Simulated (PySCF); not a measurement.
# NiH₄O₄: ligand-field states

Aim: compute the ligand-field states of NiH₄O₄.

Programs: PySCF 2.14.0, with routines of our own; each step states its level. All values are computed. Atoms count from 0.

### Step 1. The system as given

9 atoms, charge 0, states of the metal's open shell are computed; geometry from: model geometry, bond lengths from ionic radii.

### Step 2. Ligand-field states: state-averaged CASSCF

The job: settings as JSON, then the geometry in Å.

```
{"job": {"kind": "lf", "basis": {"metal": "x2c-TZVPall", "ligand": "x2c-SVPall"}, "nevpt": true}, "charge": 0, "metal": "Ni", "open_shell": "d6"}
Ni     0.000000     0.000000     0.000000
O      0.975722     0.975722     0.975722
H      0.721806     1.853176     1.287491
O     -0.975722    -0.975722     0.975722
H     -0.721806    -1.853176     1.287491
O     -0.975722     0.975722    -0.975722
H     -1.853176     0.721806    -1.287491
O      0.975722    -0.975722    -0.975722
H      1.853176    -0.721806    -1.287491
```

Method: state-averaged CASSCF of the metal d shell, SC-NEVPT2 on the averaged canonical orbitals, state-interaction spin-orbit coupling.

The run is started by

```console
> OMP_NUM_THREADS=1 python lf_run.py task.json out
```

One launch serves the whole session: the jobs run in the order shown.

What it wrote:

```text
basis functions 124, electrons 64, active (6e, 5o)
stage 1: DIIS on the effective Fock matrix, level shift 0.30
cycle   1  E = -1812.9131323227  dE = -1.813e+03  max|g| = 3.488e+00
cycle   2  E = -1818.0935220767  dE = -5.180e+00  max|g| = 1.543e+00
cycle   3  E = -1820.1071597517  dE = -2.014e+00  max|g| = 9.599e-01
cycle   4  E = -1819.2751936877  dE =  8.320e-01  max|g| = 5.794e-01
cycle   5  E = -1819.6667267606  dE = -3.915e-01  max|g| = 3.038e-01
cycle   6  E = -1819.3926347389  dE =  2.741e-01  max|g| = 7.710e-01
cycle   7  E = -1819.9064607586  dE = -5.138e-01  max|g| = 2.531e-01
cycle   8  E = -1819.6057812077  dE =  3.007e-01  max|g| = 5.580e-01
cycle   9  E = -1819.5807325186  dE =  2.505e-02  max|g| = 6.232e-01
cycle  10  E = -1819.4361665504  dE =  1.446e-01  max|g| = 7.263e-01
cycle  11  E = -1819.3441140695  dE =  9.205e-02  max|g| = 7.830e-01
...
cycle  63  E = -1820.4383196267  dE = -4.656e-03  max|g| = 1.548e-02
cycle  64  E = -1820.4389693735  dE = -6.497e-04  max|g| = 7.948e-03
cycle  65  E = -1820.4391749088  dE = -2.055e-04  max|g| = 3.190e-03
cycle  66  E = -1820.4392287222  dE = -5.381e-05  max|g| = 1.424e-03
cycle  67  E = -1820.4392368276  dE = -8.105e-06  max|g| = 5.287e-04
cycle  68  E = -1820.4392383637  dE = -1.536e-06  max|g| = 3.926e-04
cycle  69  E = -1820.4392388436  dE = -4.798e-07  max|g| = 1.460e-04
cycle  70  E = -1820.4392388971  dE = -5.356e-08  max|g| = 5.429e-05
cycle  71  E = -1820.4392389055  dE = -8.357e-09  max|g| = 3.429e-05
cycle  72  E = -1820.4392389076  dE = -2.082e-09  max|g| = 1.367e-05
cycle  73  E = -1820.4392389079  dE = -3.279e-10  max|g| = 5.678e-06
converged average energy = -1820.4392389079

 mult deg   label        CASSCF/cm-1   NEVPT2/cm-1
   5   1   5B                  0.0           0.0
   3   1   3A               9306.0         163.2
   3   2   3E              11389.4        5604.9
   1   1   1B              19882.7        8021.1
   1   1   1B              17277.4        8780.7
   3   2   3E              16662.2        9792.1
   1   1   1A              19540.0       13198.8
   1   2   1E              20374.9       14073.7
   5   1   5A               2624.6       14759.7
   3   1   3A              17640.7       14991.1
   3   1   3B              18090.9       16683.7
   1   2   1E              24832.8       17525.3
   3   1   3B              22823.2       19929.6
   1   1   1A              25816.6       21781.6
   5   2   5E              11708.1       23236.0
   3   1   3A              24485.2       23380.9
   3   1   3B              20590.0       24344.0
   3   1   3A              20998.1       24545.3
   5   1   5B              12845.7       25909.1
   1   1   1A              29049.7       26280.7
   1   1   1B              29216.7       27114.1
   1   1   1A              32761.4       27329.9
   3   2   3E              22077.0       29447.4
   1   1   1B              27806.3       30076.5
   3   2   3E              27754.0       31474.5
   3   1   3B              26966.7       31494.8
   1   1   1A              35951.7       32136.7
   3   2   3E              29309.7       33033.9
   3   1   3A              28098.4       33122.1
   3   2   3E              30775.1       34120.9
   3   1   3B              33267.8       35203.0
   1   1   1B              35276.2       35417.9
   3   1   3B              31154.9       35554.4
   3   1   3A              29717.9       36317.5
   3   1   3B              36447.8       36717.3
   1   2   1E              31772.6       36955.5
   3   2   3E              34784.1       37676.6
   3   1   3A              35329.8       39713.7
   1   1   1A              48034.2       41624.2
   1   2   1E              38218.2       42233.6
   1   2   1E              43050.7       42308.8
   3   2   3E              37184.6       42853.7
   1   2   1E              45168.1       43393.2
   1   1   1B              45003.0       43563.7
   1   1   1B              43531.1       43675.3
   1   1   1A              42347.9       44146.8
   3   2   3E              42772.3       44289.7
   1   2   1E              47703.3       44376.9
   3   1   3A              38381.5       44992.9
   3   1   3A              39137.6       46480.4
   3   1   3B              39499.7       47903.5
   1   1   1B              41598.0       48492.8
   1   1   1A              43657.5       50482.5
   3   1   3B              57183.9       50773.0
   1   1   1A              50166.4       52563.6
   1   1   1B              50965.6       53469.8
   3   1   3A              55969.5       53797.8
   1   2   1E              54666.8       54759.6
   3   2   3E              55630.5       56544.2
   3   1   3A              58178.3       56880.0

spin-orbit levels / cm-1
      0.00  x1  5B 0.95 3A 0.03
      7.24  x1  5B 0.99
     50.01  x2  5B 0.98
     67.68  x1  5B 0.99
    197.67  x1  3A 0.96 5B 0.03
    209.30  x2  3A 0.98
   5420.02  x1  3E 0.96 1B 0.03
   5532.51  x1  3E 0.99
   5706.01  x1  3E 0.99
   5706.09  x1  3E 0.99
   5859.75  x1  3E 0.98
   5908.80  x1  3E 0.99
   7916.42  x1  1B 0.83 3E 0.14 3E 0.03
   8644.69  x1  1B 0.81 3E 0.17
   9877.80  x1  3E 0.99
   9877.85  x1  3E 0.99
   9881.22  x1  3E 0.87 1B 0.09 1B 0.04
   9970.90  x1  3E 0.97
  10014.79  x1  3E 0.82 1B 0.09 1B 0.08
  10078.89  x1  3E 1.00
  13309.24  x1  1A 0.96
  14006.24  x1  1E 0.89 3A 0.08
  14006.31  x1  1E 0.89 3A 0.08
  14728.34  x1  5A 0.77 3A 0.21
  14766.04  x2  5A 0.82 3A 0.15 1E 0.03
  14858.02  x1  5A 0.99
  14858.10  x1  5A 0.99
  15262.02  x2  3A 0.76 5A 0.17 1E 0.06
  15266.44  x1  3A 0.75 5A 0.22
  16702.86  x2  3B 0.90 1E 0.09
```

It took 14 s on 1 thread of Intel Xeon Platinum 8559C, shared host; peak memory 0.29 GiB.

Warnings kept with the result: strongly covalent, metal-shell active space is small for this complex.

Key values:

| quantity | value |
| --- | --- |
| spin-orbit constant ζ | 541 cm⁻¹ |

Powder susceptibility:

| T (K) | χT (cm³ K/mol) | μ(eff) |
| --- | --- | --- |
| 2 | 0.806 | 2.54 |
| 5 | 1.619 | 3.60 |
| 10 | 2.106 | 4.10 |
| 20 | 2.484 | 4.46 |
| 30 | 2.677 | 4.63 |
| 50 | 2.843 | 4.77 |
| 75 | 2.889 | 4.81 |
| 100 | 2.873 | 4.79 |
| 150 | 2.794 | 4.73 |
| 200 | 2.720 | 4.66 |
| 250 | 2.661 | 4.61 |
| 300 | 2.617 | 4.58 |

### Step 3. Ligand-field states: state-averaged CASSCF (angle to the S4 axis at 45°)

The job: settings as JSON, then the geometry in Å.

```
{"job": {"kind": "lf", "basis": {"metal": "x2c-TZVPall", "ligand": "x2c-SVPall"}, "nevpt": true, "reuse": true}, "charge": 0, "metal": "Ni", "open_shell": "d6"}
Ni     0.000000     0.000000     0.000000
O      0.845000     0.845000     1.195010
H      0.549315     1.680685     1.576848
O     -0.845000    -0.845000     1.195010
H     -0.549315    -1.680685     1.576848
O     -0.845000     0.845000    -1.195010
H     -1.680685     0.549315    -1.576848
O      0.845000    -0.845000    -1.195010
H      1.680685    -0.549315    -1.576848
```

With the program's defaults for keys left out, this is: state-averaged CASSCF of the metal d shell, SC-NEVPT2 on the averaged canonical orbitals, state-interaction spin-orbit coupling.

What it wrote:

```text
basis functions 124, electrons 64, active (6e, 5o)
start from the orbitals of the previous structure
stage 1: DIIS on the effective Fock matrix, level shift 0.30
cycle   1  E = -1816.5484676938  dE = -1.817e+03  max|g| = 2.438e+00
cycle   2  E = -1819.7646216143  dE = -3.216e+00  max|g| = 5.834e-01
cycle   3  E = -1819.8523158295  dE = -8.769e-02  max|g| = 9.109e-01
cycle   4  E = -1820.3527109154  dE = -5.004e-01  max|g| = 1.069e-01
cycle   5  E = -1820.3836944507  dE = -3.098e-02  max|g| = 1.038e-01
cycle   6  E = -1820.3732365072  dE =  1.046e-02  max|g| = 1.127e-01
cycle   7  E = -1820.3486137312  dE =  2.462e-02  max|g| = 1.278e-01
cycle   8  E = -1820.2279949011  dE =  1.206e-01  max|g| = 1.971e-01
cycle   9  E = -1819.8222691739  dE =  4.057e-01  max|g| = 5.756e-01
cycle  10  E = -1819.2611623146  dE =  5.611e-01  max|g| = 9.993e-01
cycle  11  E = -1818.8269121241  dE =  4.343e-01  max|g| = 1.249e+00
cycle  12  E = -1818.5275979770  dE =  2.993e-01  max|g| = 1.355e+00
cycle  13  E = -1818.2948358863  dE =  2.328e-01  max|g| = 1.447e+00
cycle  14  E = -1818.1587800103  dE =  1.361e-01  max|g| = 1.465e+00
cycle  15  E = -1818.0165417861  dE =  1.422e-01  max|g| = 1.560e+00
stage 2: quasi-Newton rotations from the point of smallest gradient
cycle  18  E = -1820.3941020880  dE = -1.041e-02  max|g| = 4.428e-02
cycle  19  E = -1820.3999008340  dE = -5.799e-03  max|g| = 1.209e-02
cycle  20  E = -1820.4006401260  dE = -7.393e-04  max|g| = 3.479e-03
cycle  21  E = -1820.4007131536  dE = -7.303e-05  max|g| = 1.633e-03
cycle  22  E = -1820.4007233772  dE = -1.022e-05  max|g| = 5.794e-04
cycle  23  E = -1820.4007245955  dE = -1.218e-06  max|g| = 3.371e-04
cycle  24  E = -1820.4007248681  dE = -2.726e-07  max|g| = 9.489e-05
cycle  25  E = -1820.4007249012  dE = -3.312e-08  max|g| = 8.599e-05
cycle  26  E = -1820.4007249155  dE = -1.429e-08  max|g| = 1.706e-05
cycle  27  E = -1820.4007249165  dE = -9.688e-10  max|g| = 4.830e-06
converged average energy = -1820.4007249165

 mult deg   label        CASSCF/cm-1   NEVPT2/cm-1
   3   2   3E                  0.1           0.1
   5   1   5B             -10408.4         648.1
   1   1   1A               3018.1        1359.4
   1   2   1E               8417.3        9124.4
   3   1   3A               4901.3       10273.3
   3   1   3A               8865.1       11981.0
   5   1   5A              -4917.4       15048.1
   1   1   1B              12710.9       15300.6
   1   1   1B              16324.9       15565.7
   3   2   3E              10218.0       16085.3
   3   1   3B               8015.4       16992.4
   3   2   3E               5057.7       17461.5
   5   1   5B              -3519.0       19864.5
   3   1   3B              12664.0       20649.5
   1   1   1A              16645.4       21218.7
   3   1   3A              11131.7       21915.6
   1   1   1A              18655.3       22477.2
   1   2   1E              13242.5       22577.5
   3   1   3B              11375.4       23894.7
   1   1   1B              20814.7       24456.2
   3   2   3E              18228.1       26045.5
   3   1   3A              16380.9       26699.9
   1   2   1E              22576.1       27473.8
   5   2   5E               5970.0       28452.9
   3   1   3A              14537.7       29209.9
   1   1   1B              18831.6       29439.4
   3   1   3B              17857.1       29935.3
   3   1   3B              15843.2       30910.6
   3   1   3A              17229.2       31266.9
   1   2   1E              28540.5       34198.6
   3   1   3A              22612.4       34660.2
   3   1   3B              26328.8       35027.4
   1   1   1B              31858.0       35493.2
   1   1   1A              24024.4       35851.4
   1   1   1B              26776.7       36315.4
   3   2   3E              22882.8       37411.3
   1   1   1A              28200.4       38916.9
   3   1   3B              29881.3       39650.4
   3   1   3A              23996.0       39815.5
   1   1   1B              24526.2       39861.1
   3   2   3E              24404.0       40351.4
   3   1   3B              23274.5       40935.1
   1   1   1A              32464.2       42021.7
   1   1   1B              36461.6       42406.1
   1   1   1A              38580.9       42422.7
   3   2   3E              27422.9       42720.0
   3   1   3A              31268.6       44980.7
   1   1   1A              34365.8       45169.7
   1   2   1E              32455.0       45728.4
   1   2   1E              38528.2       48083.6
   3   2   3E              31012.1       48368.9
   3   2   3E              34987.4       48773.3
   1   1   1B              33675.9       49966.1
   1   1   1A              42096.1       50060.0
   3   1   3B              48791.5       52497.8
   1   2   1E              41296.0       53848.0
   3   1   3A              42958.0       54437.3
   1   2   1E              48320.2       56555.1
   3   1   3A              48669.5       57070.7
   1   1   1B              62362.2       57198.8

spin-orbit levels / cm-1
      0.00  x1  3E 0.68 5B 0.25 1A 0.06
    105.48  x1  3E 0.86 5B 0.13
    143.65  x1  3E 0.67 5B 0.33
    180.88  x1  3E 0.79 5B 0.21
    180.98  x1  3E 0.79 5B 0.21
    236.87  x1  3E 1.00
   1246.61  x1  5B 0.87 3E 0.13
   1332.67  x1  5B 0.79 3E 0.21
   1332.69  x1  5B 0.79 3E 0.21
   1363.75  x1  5B 0.66 1A 0.21 3E 0.12
   1538.27  x1  5B 0.67 3E 0.33
   2059.56  x1  1A 0.72 3E 0.19 5B 0.09
   9394.40  x1  1E 0.90 3A 0.09
   9394.49  x1  1E 0.90 3A 0.09
  10695.58  x1  3A 0.99
  10805.75  x2  3A 0.91 1E 0.09
  12296.00  x1  3A 0.96
  12344.53  x2  3A 0.97
  15447.22  x1  5A 0.94 3E 0.03
  15453.78  x1  5A 0.96
  15532.17  x2  5A 0.95
  15557.90  x1  5A 0.95
  15664.23  x1  1B 0.89 1B 0.06
  15797.97  x1  1B 0.76 3E 0.11 1B 0.09
  16445.47  x1  3E 0.96 3E 0.03
  16459.48  x1  3E 0.95 3E 0.03
  16517.78  x1  3E 0.96
  16517.84  x1  3E 0.96
  16548.57  x1  3E 0.95
  16616.62  x1  3E 0.77 1B 0.10 3B 0.07
```

Wall time 7 s (1 thread of Intel Xeon Platinum 8559C, shared host); peak memory 0.3 GiB.

Warnings kept with the result: strongly covalent, metal-shell active space is small for this complex.

From this job:

| quantity | value |
| --- | --- |
| spin-orbit constant ζ | 532 cm⁻¹ |

Powder susceptibility:

| T (K) | χT (cm³ K/mol) | μ(eff) |
| --- | --- | --- |
| 2 | 0.028 | 0.47 |
| 20 | 0.281 | 1.50 |
| 100 | 1.124 | 3.00 |
| 300 | 1.359 | 3.30 |

### Step 4. Ligand-field states: state-averaged CASSCF (angle to the S4 axis at 50°)

The job: settings as JSON, then the geometry in Å.

```
{"job": {"kind": "lf", "basis": {"metal": "x2c-TZVPall", "ligand": "x2c-SVPall"}, "nevpt": true, "reuse": true}, "charge": 0, "metal": "Ni", "open_shell": "d6"}
Ni     0.000000     0.000000     0.000000
O      0.915431     0.915431     1.086311
H      0.642250     1.773621     1.433416
O     -0.915431    -0.915431     1.086311
H     -0.642250    -1.773621     1.433416
O     -0.915431     0.915431    -1.086311
H     -1.773621     0.642250    -1.433416
O      0.915431    -0.915431    -1.086311
H      1.773621    -0.642250    -1.433416
```

Level: state-averaged CASSCF of the metal d shell, SC-NEVPT2 on the averaged canonical orbitals, state-interaction spin-orbit coupling.

What it wrote:

```text
basis functions 124, electrons 64, active (6e, 5o)
start from the orbitals of the previous structure
stage 1: DIIS on the effective Fock matrix, level shift 0.30
cycle   1  E = -1819.0840769649  dE = -1.819e+03  max|g| = 1.897e+00
cycle   2  E = -1820.3112162659  dE = -1.227e+00  max|g| = 3.567e-01
cycle   3  E = -1820.3707062703  dE = -5.949e-02  max|g| = 2.438e-01
cycle   4  E = -1820.2760860736  dE =  9.462e-02  max|g| = 2.538e-01
cycle   5  E = -1820.2097577087  dE =  6.633e-02  max|g| = 2.874e-01
cycle   6  E = -1820.1407688269  dE =  6.899e-02  max|g| = 3.413e-01
cycle   7  E = -1819.9660345214  dE =  1.747e-01  max|g| = 5.097e-01
cycle   8  E = -1819.6956325888  dE =  2.704e-01  max|g| = 7.519e-01
cycle   9  E = -1819.4516838040  dE =  2.439e-01  max|g| = 1.028e+00
cycle  10  E = -1819.2523875864  dE =  1.993e-01  max|g| = 1.147e+00
cycle  11  E = -1819.2291299974  dE =  2.326e-02  max|g| = 1.094e+00
cycle  12  E = -1819.2056152160  dE =  2.351e-02  max|g| = 1.104e+00
cycle  13  E = -1819.2804179119  dE = -7.480e-02  max|g| = 9.103e-01
cycle  14  E = -1819.5867107719  dE = -3.063e-01  max|g| = 6.116e-01
cycle  15  E = -1819.7954739819  dE = -2.088e-01  max|g| = 5.028e-01
stage 2: quasi-Newton rotations from the point of smallest gradient
cycle  18  E = -1820.4175073534  dE = -4.680e-02  max|g| = 8.504e-02
cycle  19  E = -1820.4279578212  dE = -1.045e-02  max|g| = 2.219e-02
cycle  20  E = -1820.4286294872  dE = -6.717e-04  max|g| = 4.789e-03
cycle  21  E = -1820.4287015218  dE = -7.203e-05  max|g| = 2.121e-03
cycle  22  E = -1820.4287110978  dE = -9.576e-06  max|g| = 3.777e-04
cycle  23  E = -1820.4287118028  dE = -7.050e-07  max|g| = 1.498e-04
cycle  24  E = -1820.4287118792  dE = -7.642e-08  max|g| = 1.067e-04
cycle  25  E = -1820.4287118983  dE = -1.910e-08  max|g| = 6.969e-05
cycle  26  E = -1820.4287119055  dE = -7.211e-09  max|g| = 8.340e-06
converged average energy = -1820.4287119055

 mult deg   label        CASSCF/cm-1   NEVPT2/cm-1
   5   1   5B                  0.0           0.0
   3   2   3E              10845.6        2858.7
   3   1   3A              12989.4        4076.7
   1   1   1A              17291.8       10712.8
   1   1   1B              23438.6       10963.7
   1   2   1E              19768.0       11661.2
   1   1   1B              20585.6       11881.1
   3   1   3A              17970.7       13946.2
   3   2   3E              20232.4       15037.8
   5   1   5A               4026.7       15087.9
   3   1   3B              18303.3       16508.2
   1   1   1A              25996.0       18568.7
   3   1   3B              23280.8       19836.3
   3   1   3A              21561.9       22586.8
   5   1   5B               9947.2       22880.0
   3   1   3B              21354.9       24165.2
   3   2   3E              19052.8       24588.2
   3   1   3A              25203.0       24641.1
   1   1   1A              29046.1       25161.4
   5   2   5E              13966.3       25468.6
   1   2   1E              26772.7       25787.1
   1   1   1B              30136.9       26459.9
   3   2   3E              28036.0       27709.3
   1   2   1E              30423.6       28250.6
   1   1   1B              28565.1       29914.4
   3   1   3B              27635.7       31124.6
   1   1   1A              35120.4       31429.9
   3   1   3A              27549.0       33900.1
   3   1   3B              28924.1       34163.1
   3   2   3E              31193.4       34418.1
   3   1   3A              28797.0       34444.1
   3   1   3A              33790.9       35851.8
   1   1   1B              35788.4       36247.8
   3   2   3E              32310.7       36565.3
   3   1   3B              35595.6       36755.8
   1   1   1A              37691.2       37535.7
   1   1   1B              43059.6       37636.2
   1   2   1E              42252.7       38774.2
   3   1   3B              38456.5       39079.1
   3   2   3E              35839.4       39992.8
   1   1   1A              48482.3       42091.8
   1   2   1E              39859.5       42778.4
   1   1   1A              43127.8       43413.1
   3   2   3E              36544.3       43529.7
   1   1   1B              39006.7       44340.7
   3   1   3A              40271.1       45290.8
   3   2   3E              39241.7       45455.4
   1   1   1A              42284.4       45676.0
   3   2   3E              43634.4       45750.2
   1   2   1E              46896.0       45795.6
   1   1   1B              48431.2       47442.1
   1   2   1E              49270.5       48738.3
   3   1   3B              57244.5       49944.9
   1   1   1B              45589.9       51023.8
   1   1   1A              51157.0       52441.5
   3   1   3A              57109.3       53429.4
   1   2   1E              56472.5       55579.1
   3   2   3E              56868.6       56551.9
   3   1   3A              55475.1       56623.7
   1   1   1A              63041.7       58228.8

spin-orbit levels / cm-1
      0.00  x1  5B 0.96 3E 0.04
      2.72  x1  5B 0.96 3E 0.04
     72.86  x2  5B 0.97
     96.73  x1  5B 0.98
   2795.57  x1  3E 0.99
   2881.61  x1  3E 0.98
   3052.78  x1  3E 0.97
   3052.86  x1  3E 0.97
   3228.42  x1  3E 0.95 5B 0.04
   3289.19  x1  3E 0.96 5B 0.04
   4181.64  x2  3A 0.99
   4183.37  x1  3A 0.99
  10826.10  x1  1A 0.99
  11015.53  x1  1B 0.97
  11740.38  x1  1E 0.97
  11740.43  x1  1E 0.97
  11957.52  x1  1B 0.98
  13870.87  x1  3A 0.86 3E 0.08 5A 0.05
  13971.30  x2  3A 0.88 3E 0.06 5A 0.04
  15043.50  x1  3E 0.86 5A 0.12
  15099.71  x1  3E 0.76 5A 0.21
  15164.54  x1  3E 0.57 5A 0.42
  15164.58  x1  3E 0.57 5A 0.42
  15222.34  x1  5A 0.64 3E 0.36
  15266.05  x1  5A 0.87 3E 0.12
  15275.67  x1  5A 0.78 3E 0.20
  15319.80  x1  3E 0.95 5A 0.05
  15396.03  x1  5A 0.53 3E 0.36 3A 0.10
  15396.06  x1  5A 0.53 3E 0.36 3A 0.10
  15507.39  x1  3E 0.59 5A 0.26 3A 0.12
```

Run time: 7 s. Hardware: 1 thread of Intel Xeon Platinum 8559C, shared host; peak memory 0.3 GiB.

Warnings kept with the result: strongly covalent, metal-shell active space is small for this complex.

From this job:

| quantity | value |
| --- | --- |
| spin-orbit constant ζ | 538 cm⁻¹ |

Powder susceptibility:

| T (K) | χT (cm³ K/mol) | μ(eff) |
| --- | --- | --- |
| 2 | 1.581 | 3.56 |
| 20 | 2.379 | 4.36 |
| 100 | 2.910 | 4.82 |
| 300 | 2.980 | 4.88 |

(Continued in part 2 of 3.)
